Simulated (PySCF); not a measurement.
**Ways to converge the SCF of RbI**

The same problem is solved with other solver options, one edit a run.

Program: PySCF 2.14.0. Level of theory: each script names its method and basis. These are calculated values, not measurements.

2 further runs of the same task are left out: 1 for a known fault of the program, 1 that didn't finish.

### 1 Starting geometry

RbI: 2 atoms, charge 0, spin multiplicity 1.

Bond lengths: Rb1–I2 3.604 Å.

### 2 The base run

File input.py:

```python
from pyscf import gto, scf, mp

mol = gto.M(
    atom='Rb 0 0 0; I 0 0 3.604',
    basis='lanl2dz',
    ecp={'Rb': 'lanl2dz', 'I': 'lanl2dz'},
    charge=0,
    spin=0,
    verbose=4,
)
mf = scf.RHF(mol)
mf.kernel()
mp.MP2(mf).kernel()
mf.dip_moment()
print('orbital energies (hartree):', mf.mo_energy[..., max(0, mol.nelec[1]-3):mol.nelec[0]+3].round(4))
```

The run is started by

```sh
> OMP_NUM_THREADS=1 python input.py
```

The log of this run is left out.

Base result: E(SCF) = -34.826315 Eh, 8 cycles, E(MP2) − E(SCF) = -0.01664 Eh, μ = 15.66 D (of the SCF density).

The bond length is a typed value, not an optimised one.

### 3 Initial guess chk

Edit 1 changes initial guess: minao → chk.

input.py, as its differences from that of step 2:

```diff
@@ -11,2 +11,3 @@
 mf = scf.RHF(mol)
+mf.init_guess = 'chk'
 mf.kernel()
```

The run is started by

```sh
> OMP_NUM_THREADS=1 python input.py
```

The program printed, cut to the lines that bear on the results:

```text
[lines on the frontier levels of each cycle are left out]
PySCF version 2.14.0

[INPUT] verbose = 4
[INPUT] num. atoms = 2
[INPUT] num. electrons = 16
[INPUT] charge = 0
[INPUT] spin (= nelec alpha-beta = 2S) = 0
[INPUT] symmetry False subgroup None
[INPUT] Mole.unit = angstrom
[INPUT] Symbol           X                Y                Z      unit          X                Y                Z       unit  Magmom
[INPUT]  1 Rb     0.000000000000   0.000000000000   0.000000000000 AA    0.000000000000   0.000000000000   0.000000000000 Bohr   0.0
[INPUT]  2 I      0.000000000000   0.000000000000   3.604000000000 AA    0.000000000000   0.000000000000   6.810572952932 Bohr   0.0

nuclear repulsion = 9.25032305437292
number of shells = 9
number of NR pGTOs = 35
number of NR cGTOs = 20
basis = lanl2dz
ecp = {'Rb': 'lanl2dz', 'I': 'lanl2dz'}

******** <class 'pyscf.scf.hf.RHF'> ********
method = RHF
initial guess = chk
damping factor = 0
level_shift factor = 0
DIIS = <class 'pyscf.scf.diis.CDIIS'>
diis_start_cycle = 1
diis_space = 8
diis_damp = 0
SCF conv_tol = 1e-09
SCF conv_tol_grad = None
SCF max_cycles = 50
direct_scf = True
direct_scf_tol = 1e-13
Set gradient conv threshold to 3.16228e-05

Initial guess from minao.
init E= -31.3597662581076
cycle= 1 E= -34.8135266497057  delta_E= -3.45  |g|= 0.329  |ddm|= 3.39
cycle= 2 E= -34.8257847364945  delta_E= -0.0123  |g|= 0.0195  |ddm|= 0.26
cycle= 3 E= -34.8262384983479  delta_E= -0.000454  |g|= 0.00568  |ddm|= 0.0509
cycle= 4 E= -34.8263012600472  delta_E= -6.28e-05  |g|= 0.00207  |ddm|= 0.0185
cycle= 5 E= -34.8263147661005  delta_E= -1.35e-05  |g|= 0.000378  |ddm|= 0.0114
cycle= 6 E= -34.8263150865478  delta_E= -3.2e-07  |g|= 5.06e-05  |ddm|= 0.0019
cycle= 7 E= -34.8263150914463  delta_E= -4.9e-09  |g|= 5.77e-06  |ddm|= 0.000256
cycle= 8 E= -34.8263150914829  delta_E= -3.66e-11  |g|= 1.11e-06  |ddm|= 2.06e-05
Extra cycle  E= -34.8263150914839  delta_E= -9.81e-13  |g|= 2.21e-07  |ddm|= 2.94e-06
converged SCF energy = -34.8263150914839

******** <class 'pyscf.mp.mp2.RMP2'> ********
nocc = 8, nmo = 20
E(RMP2) = -34.8429573151395  E_corr = -0.0166422236556313
E(SCS-RMP2) = -34.8433091543767  E_corr = -0.0169940628928
E_corr(same-spin) = -0.00343454480072024
E_corr(oppo-spin) = -0.0132076788549111
Dipole moment(X, Y, Z, Debye): -0.00000, -0.00000, -15.65533
orbital energies (hartree): [-0.2635 -0.2552 -0.2552 -0.0236  0.0149  0.0149]
```

Wall time 0.66 s (1 thread of Arm Neoverse V2, shared host); peak memory 0.13 GiB.

This run: E(SCF) = -34.826315 Eh (no change), 8 cycles, E(MP2) − E(SCF) = -0.01664 Eh, μ = 15.66 D (of the SCF density).

### 4 Damping 0.95

Edit 2 changes damping: none → 0.95.

input.py, as its differences from that of step 2:

```diff
@@ -11,2 +11,4 @@
 mf = scf.RHF(mol)
+mf.damp = 0.95
+mf.diis_start_cycle = 8
 mf.kernel()
```

The run is started by

```sh
> OMP_NUM_THREADS=1 python input.py
```

The program printed:

```text
PySCF version 2.14.0

[INPUT] verbose = 4
[INPUT] num. atoms = 2
[INPUT] num. electrons = 16
[INPUT] charge = 0
[INPUT] spin (= nelec alpha-beta = 2S) = 0
[INPUT] symmetry False subgroup None
[INPUT] Mole.unit = angstrom
[INPUT] Symbol           X                Y                Z      unit          X                Y                Z       unit  Magmom
[INPUT]  1 Rb     0.000000000000   0.000000000000   0.000000000000 AA    0.000000000000   0.000000000000   0.000000000000 Bohr   0.0
[INPUT]  2 I      0.000000000000   0.000000000000   3.604000000000 AA    0.000000000000   0.000000000000   6.810572952932 Bohr   0.0

nuclear repulsion = 9.25032305437292
number of shells = 9
number of NR pGTOs = 35
number of NR cGTOs = 20
basis = lanl2dz
ecp = {'Rb': 'lanl2dz', 'I': 'lanl2dz'}

******** <class 'pyscf.scf.hf.RHF'> ********
method = RHF
initial guess = minao
damping factor = 0.95
level_shift factor = 0
DIIS = <class 'pyscf.scf.diis.CDIIS'>
diis_start_cycle = 8
diis_space = 8
diis_damp = 0
SCF conv_tol = 1e-09
SCF conv_tol_grad = None
SCF max_cycles = 50
direct_scf = True
direct_scf_tol = 1e-13
Set gradient conv threshold to 3.16228e-05
Initial guess from minao.
init E= -31.3597662581076
  HOMO = -0.132484307629515  LUMO = -0.0212155642356577  gap/eV = 3.02778
cycle= 1 E= -34.8135266497057  delta_E= -3.45  |g|= 0.329  |ddm|= 3.39
  HOMO = -0.13778510081579  LUMO = -0.0208628245883391  gap/eV = 3.18162
cycle= 2 E= -34.8148399511566  delta_E= -0.00131  |g|= 0.312  |ddm|= 0.0157
  HOMO = -0.142884503961741  LUMO = -0.0205743274520775  gap/eV = 3.32823
cycle= 3 E= -34.816006233763  delta_E= -0.00117  |g|= 0.297  |ddm|= 0.0146
  HOMO = -0.14778701590573  LUMO = -0.0203425940588498  gap/eV = 3.46794
cycle= 4 E= -34.817043732204  delta_E= -0.00104  |g|= 0.282  |ddm|= 0.0137
  HOMO = -0.152497532755531  LUMO = -0.0201607908604675  gap/eV = 3.60107
cycle= 5 E= -34.8179681231887  delta_E= -0.000924  |g|= 0.268  |ddm|= 0.0128
  HOMO = -0.157021236916079  LUMO = -0.0200227099835493  gap/eV = 3.72792
cycle= 6 E= -34.8187929387963  delta_E= -0.000825  |g|= 0.255  |ddm|= 0.012
  HOMO = -0.161363508523364  LUMO = -0.0199227416433054  gap/eV = 3.84880
cycle= 7 E= -34.8195299021135  delta_E= -0.000737  |g|= 0.242  |ddm|= 0.0113
  HOMO = -0.245054873947947  LUMO = -0.023416860641309  gap/eV = 6.03108
cycle= 8 E= -34.8259993344978  delta_E= -0.00647  |g|= 0.0146  |ddm|= 0.185
  HOMO = -0.258456731680984  LUMO = -0.0231570550794467  gap/eV = 6.40283
cycle= 9 E= -34.8262646511901  delta_E= -0.000265  |g|= 0.00445  |ddm|= 0.0377
  HOMO = -0.255317659582217  LUMO = -0.0234150293407771  gap/eV = 6.31039
cycle= 10 E= -34.8263077377411  delta_E= -4.31e-05  |g|= 0.00151  |ddm|= 0.0161
  HOMO = -0.255390262895615  LUMO = -0.023529582576717  gap/eV = 6.30925
cycle= 11 E= -34.826314706094  delta_E= -6.97e-06  |g|= 0.000386  |ddm|= 0.00743
  HOMO = -0.255184182096405  LUMO = -0.0235808549746892  gap/eV = 6.30225
cycle= 12 E= -34.8263150831635  delta_E= -3.77e-07  |g|= 6.48e-05  |ddm|= 0.00201
  HOMO = -0.255185893657711  LUMO = -0.0235863928561415  gap/eV = 6.30214
cycle= 13 E= -34.8263150914101  delta_E= -8.25e-09  |g|= 6.18e-06  |ddm|= 0.000323
  HOMO = -0.255186187559373  LUMO = -0.023586523408536  gap/eV = 6.30215
cycle= 14 E= -34.8263150914832  delta_E= -7.31e-11  |g|= 6.72e-07  |ddm|= 3.02e-05
  HOMO = -0.255186258488685  LUMO = -0.0235865340252412  gap/eV = 6.30215
Extra cycle  E= -34.8263150914839  delta_E= -6.39e-13  |g|= 2.21e-07  |ddm|= 2.32e-06
converged SCF energy = -34.8263150914839

******** <class 'pyscf.mp.mp2.RMP2'> ********
nocc = 8, nmo = 20
E(RMP2) = -34.8429573127252  E_corr = -0.0166422212413282
E(SCS-RMP2) = -34.8433091519537  E_corr = -0.0169940604698345
E_corr(same-spin) = -0.00343454425356856
E_corr(oppo-spin) = -0.0132076769877597
Dipole moment(X, Y, Z, Debye): -0.00000, -0.00000, -15.65533
orbital energies (hartree): [-0.2635 -0.2552 -0.2552 -0.0236  0.0149  0.0149]
```

Run time: 0.67 s. Hardware: 1 thread of Arm Neoverse V2, shared host.

Result: E(SCF) = -34.826315 Eh (no change), 14 cycles, E(MP2) − E(SCF) = -0.01664 Eh, μ = 15.66 D (of the SCF density).

The script also starts DIIS later, which adds to the count of cycles.

### 5 Second-order solver on

Edit 3 changes second-order solver: off → on.

input.py, as its differences from that of step 2:

```diff
@@ -11,2 +11,3 @@
 mf = scf.RHF(mol)
+mf = mf.newton()
 mf.kernel()
```

The run is started by

```sh
> OMP_NUM_THREADS=1 python input.py
```

The program printed:

```text
PySCF version 2.14.0

[INPUT] verbose = 4
[INPUT] num. atoms = 2
[INPUT] num. electrons = 16
[INPUT] charge = 0
[INPUT] spin (= nelec alpha-beta = 2S) = 0
[INPUT] symmetry False subgroup None
[INPUT] Mole.unit = angstrom
[INPUT] Symbol           X                Y                Z      unit          X                Y                Z       unit  Magmom
[INPUT]  1 Rb     0.000000000000   0.000000000000   0.000000000000 AA    0.000000000000   0.000000000000   0.000000000000 Bohr   0.0
[INPUT]  2 I      0.000000000000   0.000000000000   3.604000000000 AA    0.000000000000   0.000000000000   6.810572952932 Bohr   0.0

nuclear repulsion = 9.25032305437292
number of shells = 9
number of NR pGTOs = 35
number of NR cGTOs = 20
basis = lanl2dz
ecp = {'Rb': 'lanl2dz', 'I': 'lanl2dz'}

******** <class 'pyscf.soscf.newton_ah.SecondOrderRHF'> ********
method = SecondOrderRHF
initial guess = minao
damping factor = 0
level_shift factor = 0
DIIS = <class 'pyscf.scf.diis.CDIIS'>
diis_start_cycle = 1
diis_space = 8
diis_damp = 0
SCF conv_tol = 1e-09
SCF conv_tol_grad = None
SCF max_cycles = 50
direct_scf = True
direct_scf_tol = 1e-13
******** <class 'pyscf.scf.hf.RHF'> Newton solver flags ********
SCF tol = 1e-09
conv_tol_grad = None
max. SCF cycles = 50
direct_scf = True
direct_scf_tol = 1e-13
max_cycle_inner = 12
max_stepsize = 0.05
ah_start_tol = 1e+09
ah_level_shift = 0
ah_conv_tol = 1e-12
ah_lindep = 1e-14
ah_start_cycle = 1
ah_max_cycle = 40
ah_grad_trust_region = 2.5
kf_interval = 4
kf_trust_region = 5
canonicalization = True
Set conv_tol_grad to 3.16228e-05
Initial guess from minao.
Initial guess E= -34.8135266497057  |g|= 0.328756
macro= 0  E= -34.8263146704853  delta_E= -0.012788  |g|= 0.00727045  3 KF 9 JK
macro= 1  E= -34.8263150914808  delta_E= -4.20995e-07  |g|= 3.26586e-05  2 KF 6 JK
macro= 2  E= -34.8263150914808  delta_E= -3.55271e-14  |g|= 2.00301e-06  1 KF 2 JK
Canonicalize SCF orbitals
macro X = 3  E=-34.8263150914808  |g|= 2.00301e-06  total 7 KF 21 JK
converged SCF energy = -34.8263150914808

******** <class 'pyscf.mp.mp2.RMP2'> ********
nocc = 8, nmo = 20
E(RMP2) = -34.8429572938928  E_corr = -0.0166422024119965
E(SCS-RMP2) = -34.8433091343887  E_corr = -0.0169940429079112
E_corr(same-spin) = -0.00343453844594383
E_corr(oppo-spin) = -0.0132076639660527
Dipole moment(X, Y, Z, Debye): -0.00000, -0.00000, -15.65534
orbital energies (hartree): [-0.2635 -0.2552 -0.2552 -0.0236  0.0149  0.0149]
```

It took 0.65 s on 1 thread of Arm Neoverse V2, shared host.

Outcome: E(SCF) = -34.826315 Eh (no change), 3 macro-iterations, E(MP2) − E(SCF) = -0.01664 Eh, μ = 15.66 D (of the SCF density).

### 6 Damping 0.8

Edit 4 changes damping: none → 0.8.

input.py, as its differences from that of step 2:

```diff
@@ -11,2 +11,4 @@
 mf = scf.RHF(mol)
+mf.damp = 0.8
+mf.diis_start_cycle = 8
 mf.kernel()
```

The run is started by

```sh
> OMP_NUM_THREADS=1 python input.py
```

The program printed:

```text
PySCF version 2.14.0

[INPUT] verbose = 4
[INPUT] num. atoms = 2
[INPUT] num. electrons = 16
[INPUT] charge = 0
[INPUT] spin (= nelec alpha-beta = 2S) = 0
[INPUT] symmetry False subgroup None
[INPUT] Mole.unit = angstrom
[INPUT] Symbol           X                Y                Z      unit          X                Y                Z       unit  Magmom
[INPUT]  1 Rb     0.000000000000   0.000000000000   0.000000000000 AA    0.000000000000   0.000000000000   0.000000000000 Bohr   0.0
[INPUT]  2 I      0.000000000000   0.000000000000   3.604000000000 AA    0.000000000000   0.000000000000   6.810572952932 Bohr   0.0

nuclear repulsion = 9.25032305437292
number of shells = 9
number of NR pGTOs = 35
number of NR cGTOs = 20
basis = lanl2dz
ecp = {'Rb': 'lanl2dz', 'I': 'lanl2dz'}

******** <class 'pyscf.scf.hf.RHF'> ********
method = RHF
initial guess = minao
damping factor = 0.8
level_shift factor = 0
DIIS = <class 'pyscf.scf.diis.CDIIS'>
diis_start_cycle = 8
diis_space = 8
diis_damp = 0
SCF conv_tol = 1e-09
SCF conv_tol_grad = None
SCF max_cycles = 50
direct_scf = True
direct_scf_tol = 1e-13
Set gradient conv threshold to 3.16228e-05
Initial guess from minao.
init E= -31.3597662581076
  HOMO = -0.132484307629515  LUMO = -0.0212155642356577  gap/eV = 3.02778
cycle= 1 E= -34.8135266497057  delta_E= -3.45  |g|= 0.329  |ddm|= 3.39
  HOMO = -0.153717161745733  LUMO = -0.0201017337262626  gap/eV = 3.63586
cycle= 2 E= -34.818243686191  delta_E= -0.00472  |g|= 0.263  |ddm|= 0.0607
  HOMO = -0.171679361319383  LUMO = -0.0197975535398862  gap/eV = 4.13291
cycle= 3 E= -34.8211180861595  delta_E= -0.00287  |g|= 0.211  |ddm|= 0.0459
  HOMO = -0.186717478150937  LUMO = -0.0199215023365795  gap/eV = 4.53875
cycle= 4 E= -34.8229136507169  delta_E= -0.0018  |g|= 0.17  |ddm|= 0.0355
  HOMO = -0.199219609285563  LUMO = -0.0202464756397001  gap/eV = 4.87011
cycle= 5 E= -34.8240569251299  delta_E= -0.00114  |g|= 0.137  |ddm|= 0.0278
  HOMO = -0.209560553457397  LUMO = -0.0206448420471272  gap/eV = 5.14066
cycle= 6 E= -34.8247963833783  delta_E= -0.000739  |g|= 0.11  |ddm|= 0.0221
  HOMO = -0.21808028205796  LUMO = -0.0210487975712155  gap/eV = 5.36150
cycle= 7 E= -34.8252812029054  delta_E= -0.000485  |g|= 0.0892  |ddm|= 0.0178
  HOMO = -0.253095052413888  LUMO = -0.0233418324770409  gap/eV = 6.25190
cycle= 8 E= -34.8262379274749  delta_E= -0.000957  |g|= 0.00631  |ddm|= 0.0684
  HOMO = -0.256487690692462  LUMO = -0.0233499383644071  gap/eV = 6.34400
cycle= 9 E= -34.8263012120419  delta_E= -6.33e-05  |g|= 0.00222  |ddm|= 0.0179
  HOMO = -0.255238983665498  LUMO = -0.0235025203963537  gap/eV = 6.30587
cycle= 10 E= -34.826313675792  delta_E= -1.25e-05  |g|= 0.000672  |ddm|= 0.00915
  HOMO = -0.255274758032693  LUMO = -0.0235638067322967  gap/eV = 6.30518
cycle= 11 E= -34.826315035041  delta_E= -1.36e-06  |g|= 0.000156  |ddm|= 0.00339
  HOMO = -0.255180928569764  LUMO = -0.0235847850517452  gap/eV = 6.30205
cycle= 12 E= -34.8263150898936  delta_E= -5.49e-08  |g|= 2.79e-05  |ddm|= 0.000769
  HOMO = -0.255186102358733  LUMO = -0.0235865057347795  gap/eV = 6.30215
cycle= 13 E= -34.8263150914715  delta_E= -1.58e-09  |g|= 2.57e-06  |ddm|= 0.000141
  HOMO = -0.255186233543425  LUMO = -0.0235865360269125  gap/eV = 6.30215
cycle= 14 E= -34.8263150914838  delta_E= -1.23e-11  |g|= 2.94e-07  |ddm|= 1.25e-05
  HOMO = -0.255186236834517  LUMO = -0.0235865422897263  gap/eV = 6.30215
Extra cycle  E= -34.826315091484  delta_E= -1.56e-13  |g|= 9.64e-08  |ddm|= 1.03e-06
converged SCF energy = -34.826315091484

******** <class 'pyscf.mp.mp2.RMP2'> ********
nocc = 8, nmo = 20
E(RMP2) = -34.8429573121041  E_corr = -0.0166422206201732
E(SCS-RMP2) = -34.8433091512222  E_corr = -0.0169940597382394
E_corr(same-spin) = -0.00343454423765593
E_corr(oppo-spin) = -0.0132076763825173
Dipole moment(X, Y, Z, Debye): -0.00000, -0.00000, -15.65533
orbital energies (hartree): [-0.2635 -0.2552 -0.2552 -0.0236  0.0149  0.0149]
```

Wall time 0.63 s (1 thread of Arm Neoverse V2, shared host).

Outcome: E(SCF) = -34.826315 Eh (no change), 14 cycles, E(MP2) − E(SCF) = -0.01664 Eh, μ = 15.66 D (of the SCF density).

The script also starts DIIS later, which adds to the count of cycles.

### 7 Comparison

```tsv
run	E(SCF) (hartree)	from base (eV)	cycles	gap (eV)	SCF dipole (D)	after the SCF
base	-34.826315	0	8	6.30	15.66	MP2 correlation -0.453 eV
initial guess chk	-34.826315	0.0000	8	6.30	15.66	MP2 correlation -0.453 eV
damping 0.95	-34.826315	0.0000	14	6.30	15.66	MP2 correlation -0.453 eV
second-order solver on	-34.826315	0.0000	3 macro	6.30	15.66	MP2 correlation -0.453 eV
damping 0.8	-34.826315	0.0000	14	6.30	15.66	MP2 correlation -0.453 eV
```

Wall time on 1 thread of Arm Neoverse V2, shared host, start-up included: base 0.72 s; initial guess chk 0.66 s; damping 0.95 0.67 s; second-order solver on 0.65 s; damping 0.8 0.63 s.

Distance from each run's final energy (log10 hartree) by cycle:

```tsv
run	cycle 1	cycle 2	cycle 3	cycle 5	cycle 8	cycle 12
base	-1.9	-3.3	-4.1	-6.5	< -11	done
initial guess chk	-1.9	-3.3	-4.1	-6.5	< -11	done
damping 0.95	-1.9	-1.9	-2.0	-2.1	-3.5	-8.1
second-order solver on	-6.4	< -11	< -11	done	done	done
damping 0.8	-1.9	-2.1	-2.3	-2.6	-4.1	-8.8
```

**Reading.** No change of the SCF energy comes from initial guess chk or damping 0.95 or second-order solver on or damping 0.8. PySCF falls back to minao for a guess that it doesn't know or can't read, so that run repeats the base. The base needs 8 cycles and the run with damping 0.95 needs 14.
